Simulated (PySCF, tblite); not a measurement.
# C₂H₉ClGe₂O: geometry, infrared bands and NMR shifts

What infrared bands and NMR shifts should C₂H₉ClGe₂O (`C[O][GeH2][Ge@H]([CH3])[Cl]`) show?

The runs use tblite 0.8.0 and PySCF 2.14.0, with density-fitted response routines of our own; the level of theory stands in each step. All values are computed, except where a source is named. Atoms are numbered from 0 throughout.

**1. Starting geometry**

15 atoms, charge 0, multiplicity 1; geometry from: force field or distance geometry start.

Bonds of the start (Å): C0–O1 1.38, O1–Ge2 1.76, Ge2–Ge3 2.41, Ge3–C4 1.93, Ge3–Cl5 2.17, C0–H6 1.11, C0–H7 1.11, C0–H8 1.12, Ge2–H9 1.54, Ge2–H10 1.54, Ge3–H11 1.54, C4–H12 1.11, C4–H13 1.10, C4–H14 1.11.

**2. Geometry optimisation with GFN2-xTB**

What the job is given:

```
{"job": {"kind": "relax", "xc": "GFN2-xTB", "basis": "xTB"}, "charge": 0, "multiplicity": 1}
C      2.369900     0.770800     0.437400
O      1.757400    -0.449000     0.230600
Ge     0.657200    -0.514400    -1.137000
Ge    -1.499400    -1.080900    -0.230400
C     -2.167400     0.505500     0.651600
Cl    -1.146300    -2.586500     1.289000
H      3.391200     0.806400    -0.003400
H      1.755500     1.639100     0.135500
H      2.526900     0.880000     1.542000
H      0.487500     0.830400    -1.871500
H      1.124800    -1.597400    -2.126800
H     -2.465900    -1.627800    -1.296200
H     -2.905900     0.214000     1.422400
H     -2.599700     1.160600    -0.125800
H     -1.290300     1.057000     1.060500
```

Command:

```sh
$ OMP_NUM_THREADS=1 python probes_run.py task.json out
```

One launch serves the whole session: the jobs run in the order shown.

Standard output:

```text
step      E/eV     max force
  0    -582.00594    2.199
  1    -582.15004    1.016
  2    -582.23164    0.589
  3    -582.26973    0.472
  4    -582.30223    0.402
  5    -582.32047    0.339
  6    -582.33747    0.446
  7    -582.35523    0.442
  8    -582.37377    0.304
  9    -582.38681    0.262
 10    -582.39317    0.172
 11    -582.39626    0.135
 12    -582.39851    0.139
 13    -582.40092    0.153
 14    -582.40349    0.141
 15    -582.40559    0.103
 16    -582.40699    0.096
 17    -582.40806    0.086
 18    -582.40904    0.082
 19    -582.40985    0.071
 20    -582.41041    0.059
 21    -582.41086    0.050
 22    -582.41145    0.064
 23    -582.41236    0.089
 24    -582.41364    0.117
 25    -582.41505    0.112
 26    -582.41629    0.081
 27    -582.41724    0.082
 28    -582.41807    0.070
 29    -582.41893    0.066
 30    -582.41980    0.069
 31    -582.42085    0.097
 32    -582.42235    0.125
 33    -582.42445    0.164
 34    -582.42710    0.182
 35    -582.43016    0.177
 36    -582.43392    0.187
 37    -582.43964    0.228
 38    -582.44791    0.334
 39    -582.45114    0.428
 40    -582.45345    0.498
 41    -582.46963    0.292
 42    -582.47558    0.209
 43    -582.48418    0.254
 44    -582.49089    0.308
 45    -582.49909    0.301
 46    -582.50748    0.188
 47    -582.51086    0.177
 48    -582.51495    0.218
 49    -582.51994    0.272
 50    -582.52704    0.235
 51    -582.53082    0.125
 52    -582.53197    0.077
 53    -582.53260    0.067
 54    -582.53332    0.073
 55    -582.53405    0.074
 56    -582.53476    0.066
 57    -582.53533    0.059
 58    -582.53580    0.056
 59    -582.53618    0.043
 60    -582.53649    0.039
 61    -582.53671    0.036
 62    -582.53694    0.033
 63    -582.53712    0.040
 64    -582.53726    0.036
 65    -582.53737    0.025
 66    -582.53747    0.024
 67    -582.53760    0.034
 68    -582.53775    0.044
 69    -582.53793    0.046
 70    -582.53810    0.038
 71    -582.53827    0.031
 72    -582.53845    0.036
 73    -582.53867    0.040
 74    -582.53891    0.036
 75    -582.53914    0.035
 76    -582.53936    0.033
 77    -582.53959    0.044
 78    -582.53988    0.051
 79    -582.54020    0.047
 80    -582.54051    0.040
 81    -582.54075    0.038
 82    -582.54095    0.032
 83    -582.54113    0.030
 84    -582.54128    0.029
 85    -582.54141    0.031
 86    -582.54153    0.030
 87    -582.54166    0.029
 88    -582.54178    0.026
 89    -582.54189    0.029
 90    -582.54200    0.032
 91    -582.54213    0.031
 92    -582.54230    0.031
 93    -582.54250    0.035
 94    -582.54275    0.041
 95    -582.54303    0.054
 96    -582.54327    0.049
 97    -582.54340    0.034
 98    -582.54344    0.032
 99    -582.54355    0.024
100    -582.54363    0.022
101    -582.54379    0.024
102    -582.54395    0.024
103    -582.54416    0.027
104    -582.54430    0.039
105    -582.54448    0.046
106    -582.54473    0.040
107    -582.54504    0.046
108    -582.54534    0.039
109    -582.54554    0.029
110    -582.54571    0.035
111    -582.54592    0.048
112    -582.54612    0.061
113    -582.54643    0.053
114    -582.54668    0.030
115    -582.54681    0.024
116    -582.54689    0.025
117    -582.54699    0.019
118    -582.54706    0.020
119    -582.54711    0.016
120    -582.54716    0.020
121    -582.54722    0.023
122    -582.54730    0.022
123    -582.54739    0.025
124    -582.54750    0.023
125    -582.54759    0.021
126    -582.54767    0.037
127    -582.54773    0.017
128    -582.54778    0.013
129    -582.54783    0.022
130    -582.54786    0.024
131    -582.54793    0.025
132    -582.54802    0.027
133    -582.54818    0.037
134    -582.54845    0.060
135    -582.54888    0.081
136    -582.54946    0.081
137    -582.55000    0.060
138    -582.55033    0.048
139    -582.55051    0.048
140    -582.55070    0.047
141    -582.55092    0.042
142    -582.55117    0.041
143    -582.55143    0.042
144    -582.55166    0.045
145    -582.55196    0.054
146    -582.55235    0.048
147    -582.55280    0.038
148    -582.55307    0.042
149    -582.55338    0.046
150    -582.55363    0.064
151    -582.55405    0.070
152    -582.55454    0.059
153    -582.55503    0.068
154    -582.55517    0.028
155    -582.55538    0.023
156    -582.55552    0.026
157    -582.55559    0.022
158    -582.55567    0.019
159    -582.55575    0.024
160    -582.55586    0.022
161    -582.55598    0.027
162    -582.55614    0.034
163    -582.55631    0.043
164    -582.55659    0.047
165    -582.55679    0.064
166    -582.55722    0.045
167    -582.55749    0.037
168    -582.55766    0.023
169    -582.55777    0.020
170    -582.55786    0.031
171    -582.55794    0.026
172    -582.55804    0.019
173    -582.55815    0.023
174    -582.55820    0.025
175    -582.55826    0.028
176    -582.55833    0.016
177    -582.55838    0.024
178    -582.55845    0.033
179    -582.55857    0.029
180    -582.55874    0.038
181    -582.55900    0.040
182    -582.55854    0.093
183    -582.55958    0.076
184    -582.55995    0.072
185    -582.55815    0.154
186    -582.56083    0.029
187    -582.56123    0.029
188    -582.55999    0.152
189    -582.56181    0.031
190    -582.56210    0.025
191    -582.56137    0.103
192    -582.56249    0.020
193    -582.56264    0.022
194    -582.56261    0.064
195    -582.56299    0.030
196    -582.56312    0.022
197    -582.56358    0.028
198    -582.56377    0.036
199    -582.56408    0.042
200    -582.56450    0.057
201    -582.56465    0.065
202    -582.56502    0.059
203    -582.56536    0.037
204    -582.56582    0.033
205    -582.56624    0.050
206    -582.56672    0.049
207    -582.56712    0.054
208    -582.56728    0.041
209    -582.56760    0.059
210    -582.56789    0.035
211    -582.56816    0.023
212    -582.56866    0.033
213    -582.56886    0.021
214    -582.56906    0.028
215    -582.56913    0.024
216    -582.56922    0.019
217    -582.56928    0.017
218    -582.56939    0.019
219    -582.56947    0.019
220    -582.56952    0.018
221    -582.56959    0.020
222    -582.56966    0.018
223    -582.56973    0.018
224    -582.56978    0.015
225    -582.56980    0.015
226    -582.56982    0.012
227    -582.56984    0.012
228    -582.56987    0.017
229    -582.56992    0.023
230    -582.57001    0.030
231    -582.57015    0.033
232    -582.57035    0.030
233    -582.57056    0.032
234    -582.57078    0.036
235    -582.57102    0.038
236    -582.57121    0.036
237    -582.57128    0.052
238    -582.57147    0.025
239    -582.57160    0.030
240    -582.57175    0.040
241    -582.57189    0.040
242    -582.57200    0.037
243    -582.57210    0.028
244    -582.57221    0.020
245    -582.57230    0.023
246    -582.57236    0.015
247    -582.57240    0.025
248    -582.57243    0.018
249    -582.57246    0.019
250    -582.57250    0.017
251    -582.57252    0.015
252    -582.57254    0.011
253    -582.57256    0.012
254    -582.57258    0.010
255    -582.57260    0.009
```

The steps of the relaxation: (not every step is listed)

| step | energy from step 0 (eV) | largest force (eV/Å) |
| --- | --- | --- |
| 0 | 0.0000 | 2.1993 |
| 1 | -0.1441 | 1.0159 |
| 2 | -0.2257 | 0.5895 |
| 3 | -0.2638 | 0.4719 |
| 4 | -0.2963 | 0.4015 |
| 5 | -0.3145 | 0.3386 |
| 6 | -0.3315 | 0.4463 |
| 7 | -0.3493 | 0.4418 |
| 8 | -0.3678 | 0.3038 |
| 32 | -0.4164 | 0.1245 |
| 56 | -0.5288 | 0.0656 |
| 80 | -0.5346 | 0.0399 |
| 104 | -0.5384 | 0.0389 |
| 128 | -0.5418 | 0.0128 |
| 152 | -0.5486 | 0.0586 |
| 176 | -0.5524 | 0.0157 |
| 200 | -0.5586 | 0.0568 |
| 224 | -0.5638 | 0.0154 |
| 248 | -0.5665 | 0.0182 |
| 250 | -0.5666 | 0.0166 |
| 251 | -0.5666 | 0.0148 |
| 252 | -0.5666 | 0.0108 |
| 253 | -0.5666 | 0.0118 |
| 254 | -0.5666 | 0.0105 |
| 255 | -0.5667 | 0.0086 |

Close pairs (by a distance rule), those that changed most:

| bond | before (Å) | after (Å) | change (Å) |
| --- | --- | --- | --- |
| Ge3–Cl5 | 2.168 | 2.116 | -0.052 |
| Ge3–C4 | 1.934 | 1.984 | +0.050 |
| C0–O1 | 1.381 | 1.411 | +0.030 |
| C0–H8 | 1.121 | 1.091 | -0.030 |
| C4–H14 | 1.114 | 1.088 | -0.026 |
| C0–H6 | 1.113 | 1.093 | -0.020 |
| C4–H12 | 1.107 | 1.087 | -0.019 |
| C4–H13 | 1.105 | 1.086 | -0.019 |

The final coordinates are the input of the step that follows.

**3. Infrared spectrum with GFN2-xTB**

What the job is given:

```
{"job": {"kind": "ir", "xc": "GFN2-xTB", "basis": "xTB"}, "charge": 0, "multiplicity": 1}
C      2.440257     1.335960    -0.011619
O      1.138770     0.794383    -0.062698
Ge     0.751914    -0.770630    -0.801381
Ge    -1.642888    -0.822154    -0.490436
C     -2.233937     0.015060     1.208614
Cl    -2.347612    -2.817025    -0.498590
H      3.120596     0.684700     0.542725
H      2.846314     1.489819    -1.014561
H      2.371714     2.298041     0.498333
H      1.319460    -0.740833    -2.223372
H      1.613319    -1.821552    -0.096523
H     -2.362658    -0.153994    -1.671447
H     -3.319057     0.046742     1.269612
H     -1.844901     1.026611     1.276628
H     -1.855707    -0.557140     2.052803
```

Standard output:

```text
mode    cm-1     km/mol
  1      13.6      0.65
  2      50.8      0.86
  3      86.5      1.30
  4      99.5      1.19
  5     101.7      1.29
  6     106.8      1.67
  7     117.0      5.42
  8     144.1      5.25
  9     205.1      4.43
 10     253.6      2.25
 11     343.9     31.48
 12     369.2     64.59
 13     475.5    173.60
 14     556.4     36.48
 15     571.6    132.72
 16     595.3    104.98
 17     618.4    436.16
 18     675.0    144.42
 19     763.1    125.11
 20     796.5    242.43
 21     844.5    178.47
 22    1048.4    160.07
 23    1131.9      3.56
 24    1138.7     11.44
 25    1302.1      7.81
 26    1414.6      1.68
 27    1439.1      1.30
 28    1442.6      1.14
 29    1479.5      5.69
 30    1486.5      1.52
 31    1721.2    233.04
 32    1739.3    486.24
 33    1801.0    774.37
 34    2933.4     42.27
 35    2945.1     37.21
 36    2978.4     35.38
 37    3006.4     14.20
 38    3010.5     13.60
 39    3028.9     11.25
```

The strongest bands and the atoms that carry them (share of the mass-weighted mode):

| cm⁻¹ | km/mol | atoms |
| --- | --- | --- |
| 476 | 173.6 | O1 57 %, Ge2 23 % |
| 618 | 436.2 | H11 72 %, H9 18 % |
| 796 | 242.4 | H14 34 %, C4 14 %, H11 14 %, H12 14 % |
| 844 | 178.5 | H10 43 %, H9 40 % |
| 1048 | 160.1 | O1 50 %, C0 46 % |
| 1721 | 233.0 | H11 51 %, H10 28 %, H9 20 % |
| 1739 | 486.2 | H11 46 %, H9 35 %, H10 18 % |
| 1801 | 774.4 | H10 54 %, H9 43 % |

**4. Shielding tensors: PBE0/pcSseg-1**

Settings changed since step 3:

```diff
@@ -1,2 +1,2 @@
-{"job": {"kind": "ir", "xc": "GFN2-xTB", "basis": "xTB"}, "charge": 0, "multiplicity": 1}
+{"job": {"kind": "nmr", "xc": "PBE0", "basis": "pcSseg-1"}, "charge": 0, "multiplicity": 1}
 C      2.440257     1.335960    -0.011619
```

Method: GIAO PBE0/pcSseg-1 NMR shielding, non-relativistic, gas phase.

Standard output:

```text
coarse grid: 58936 points
cycle   1  E = -4769.5891539274  dE = -9.279e-01  |g| = 1.414e+00  |ddm| = 3.557e+00
cycle   2  E = -4769.2525493389  dE =  3.366e-01  |g| = 1.890e+00  |ddm| = 2.071e+00
cycle   3  E = -4769.7608664632  dE = -5.083e-01  |g| = 3.729e-01  |ddm| = 1.595e+00
cycle   4  E = -4769.7848572649  dE = -2.399e-02  |g| = 9.984e-02  |ddm| = 2.873e-01
cycle   5  E = -4769.7861046451  dE = -1.247e-03  |g| = 1.985e-02  |ddm| = 8.601e-02
cycle   6  E = -4769.7861906441  dE = -8.600e-05  |g| = 4.993e-03  |ddm| = 2.291e-02
cycle   7  E = -4769.7861957950  dE = -5.151e-06  |g| = 9.953e-04  |ddm| = 4.246e-03
final grid: 119800 points
cycle   8  E = -4769.7861174069  dE = -3.113e-08  |g| = 1.160e-03  |ddm| = 2.330e-03
cycle   9  E = -4769.7861173277  dE =  7.916e-08  |g| = 1.451e-03  |ddm| = 1.995e-03
cycle  10  E = -4769.7861176057  dE = -2.780e-07  |g| = 1.558e-04  |ddm| = 1.058e-03
cycle  11  E = -4769.7861176102  dE = -4.460e-09  |g| = 3.087e-05  |ddm| = 1.112e-04
cycle  12  E = -4769.7861176104  dE = -1.746e-10  |g| = 3.534e-06  |ddm| = 2.867e-05
converged SCF energy = -4769.7861176104

GIAO shielding tensors (ppm)
atom      isotropic    diamagn.    paramagn.     s11        s22        s33       span
  0 C      126.742     240.744    -114.002     96.573     97.300    186.353     89.780
  1 O      354.042     404.988     -50.945    312.718    368.335    381.074     68.356
  2 Ge    1376.407    2756.168   -1379.761   1241.432   1268.575   1619.215    377.783
  3 Ge    1340.004    2756.076   -1416.071   1199.194   1341.222   1479.597    280.403
  4 C      181.051     251.825     -70.774    166.694    182.585    193.874     27.180
  5 Cl    1027.009    1148.081    -121.071    981.149   1025.531   1074.348     93.199
  6 H       28.146      28.431      -0.284     23.869     25.086     35.485     11.616
  7 H       28.165      28.015       0.150     23.804     25.104     35.586     11.782
  8 H       27.634      28.408      -0.775     22.806     24.917     35.177     12.371
  9 H       26.280      28.997      -2.717     19.966     21.807     37.067     17.102
 10 H       26.354      29.271      -2.917     20.295     22.034     36.732     16.437
 11 H       25.838      28.346      -2.508     19.112     21.278     37.124     18.012
 12 H       30.642      27.716       2.926     25.563     27.624     38.740     13.177
 13 H       30.942      32.071      -1.129     24.825     28.997     39.003     14.177
 14 H       30.770      30.645       0.125     26.493     28.194     37.623     11.130
```

It took 87 s on 1 thread of Arm Neoverse N1, shared host; peak memory 0.91 GiB.

Shifts follow as δ = σ(reference) − σ, with reference shieldings (ppm) from runs at the same level and on the same kind of geometry: 1H TMS 31.72, 13C TMS 186.9, 17O H2O 336.1, 73Ge GeMe4 1331, 35Cl HCl 950. The references are single molecules in the gas phase, so shifts against H2O, NH3, PH3, H3PO4 or CFCl3 are not on the usual liquid scales and can be off by tens of ppm. Atoms listed in one row are averaged.

| atoms | environment | σ (ppm) | δ (ppm) |
| --- | --- | --- | --- |
| C0 | methyl carbon bonded to O | 126.7 | 60.2 |
| C4 | methyl carbon bonded to Ge | 181.1 | 5.9 |
| H11 | hydrogen on a germanium bonded to C, Cl, Ge | 25.84 | 5.88 |
| H9 | hydrogen on a germanium bonded to Ge, O | 26.28 | 5.44 |
| H10 | hydrogen on a germanium bonded to Ge, O | 26.35 | 5.36 |
| H6, H7, H8 | hydrogen on a methyl carbon bonded to O | 27.98 | 3.74 |
| H12, H13, H14 | hydrogen on a methyl carbon bonded to Ge | 30.78 | 0.93 |
| O1 | oxygen bonded to C, Ge | 354.0 | -18.0 |
| Ge3 | germanium bonded to C, Cl, Ge, H | 1340 | -9 |
| Ge2 | germanium bonded to Ge, O, 2 H | 1376 | -45 |
| Cl5 | chlorine bonded to Ge | 1027 | -77 |

Charges from the same density, by scheme (e):

| atoms | Mulliken | IAO | Hirshfeld | ESP fit |
| --- | --- | --- | --- | --- |
| C0 | 0.00 | -0.20 | -0.05 | -0.27 |
| O1 | -0.74 | -0.63 | -0.26 | -0.28 |
| Ge2 | 0.49 | 0.59 | 0.32 | 0.26 |
| Ge3 | 0.37 | 0.60 | 0.31 | 0.31 |
| C4 | -0.53 | -0.67 | -0.19 | -0.42 |
| Cl5 | -0.34 | -0.32 | -0.17 | -0.23 |

Mayer bond orders: C0–O1 0.91, O1–Ge2 0.81, Ge2–Ge3 0.92, Ge3–C4 1.02, Ge3–Cl5 0.93.

Orbitals, density, ELF and potential are computed afterwards from the orbital file.

Frontier orbitals at PBE0/pcSseg-1, with the share of their density that lies nearest to each atom:

| orbital | energy (eV) | lies on |
| --- | --- | --- |
| HOMO | -7.78 | O1 62 %; 4 H atoms about 8 % each |
| LUMO | -0.53 | Ge2, Ge3 about 21 % each; O1 10 %; H9, H10 about 9 % each |

ELF in a plane through or near 8 of the atoms.

Ten even steps from '0' (0.00) to '9' (1.00):
```
0000000000000000000000000000
0000000000000000000000000000
0000000000000000000000000000
0000000000000000000000000000
0000027871000002786100000000
0000189993000007999425620000
0000189992022006999689992000
0000048982476201784399994000
0000023427688300366479971000
0000157238437201468853200000
0000367624772256233230000000
0000145201314247266121110000
0000000002236538321367752000
0000000026722247524778874000
0000000169996322114788863000
0000000059996200014788752000
0000000014763000003565420000
0000000000110000000222100000
0000000000000000000000000000
0000000000000000000000000000
```
The map spans 11.8 Å across and 9.7 Å up, centred on the molecule. Atoms in the plane (x, y in Å): C0 (-2.7, 0.6), O1 (-1.3, 0.4), Ge2 (-0.6, -1.2), Ge3 (1.7, -0.7), C4 (2.3, 1.1), H8 (-2.9, 1.7), H12 (3.3, 1.3), H13 (1.6, 1.8).

On the surface of density 0.002 e/bohr³ the electrostatic potential runs from -1.08 V near O1 to 1.24 V near Ge2.

**5. Summary of results**

| quantity | value |
| --- | --- |
| strongest single infrared mode (GFN2-xTB) | 1801 cm⁻¹, 774 km/mol |
| zero-point energy (GFN2-xTB) | 61.2 kcal/mol |
| 13C shifts against TMS (PBE0/pcSseg-1) | 60.2, 5.9 ppm |
| 1H shifts against TMS (PBE0/pcSseg-1, means over atoms taken as alike) | 5.88, 5.44, 5.36, 3.74, 0.93 ppm |
| 17O shifts against H2O (PBE0/pcSseg-1) | -18.0 ppm |
| 73Ge shifts against GeMe4 (PBE0/pcSseg-1) | -9, -45 ppm |
| 35Cl shifts against HCl (PBE0/pcSseg-1) | -77 ppm |
| surface potential, least and greatest | -1.08 V and 1.24 V |

Over 255 steps the energy fell by 0.567 eV; of the close pairs, Ge3–Cl5 changed most, 2.168 to 2.116 Å. No mode is imaginary among the 39: a minimum at this level. The strongest single mode, at 1801 cm⁻¹, moves mainly H10 and H9. GFN2-xTB is a fitted tight-binding method: band positions and strengths are rough. Its intensities can rank the bands wrongly. At PBE0/pcSseg-1: Shielding is most anisotropic at Ge2 (span 378 ppm, paramagnetic term -1380 ppm). By nearest atom (PBE0/pcSseg-1), the HOMO sits on O1 62 %; 4 H atoms about 8 % each and the LUMO on Ge2, Ge3 about 21 % each; O1 10 %. Spin-orbit coupling is left out, which matters for shieldings and couplings at and beside the heavy atoms.
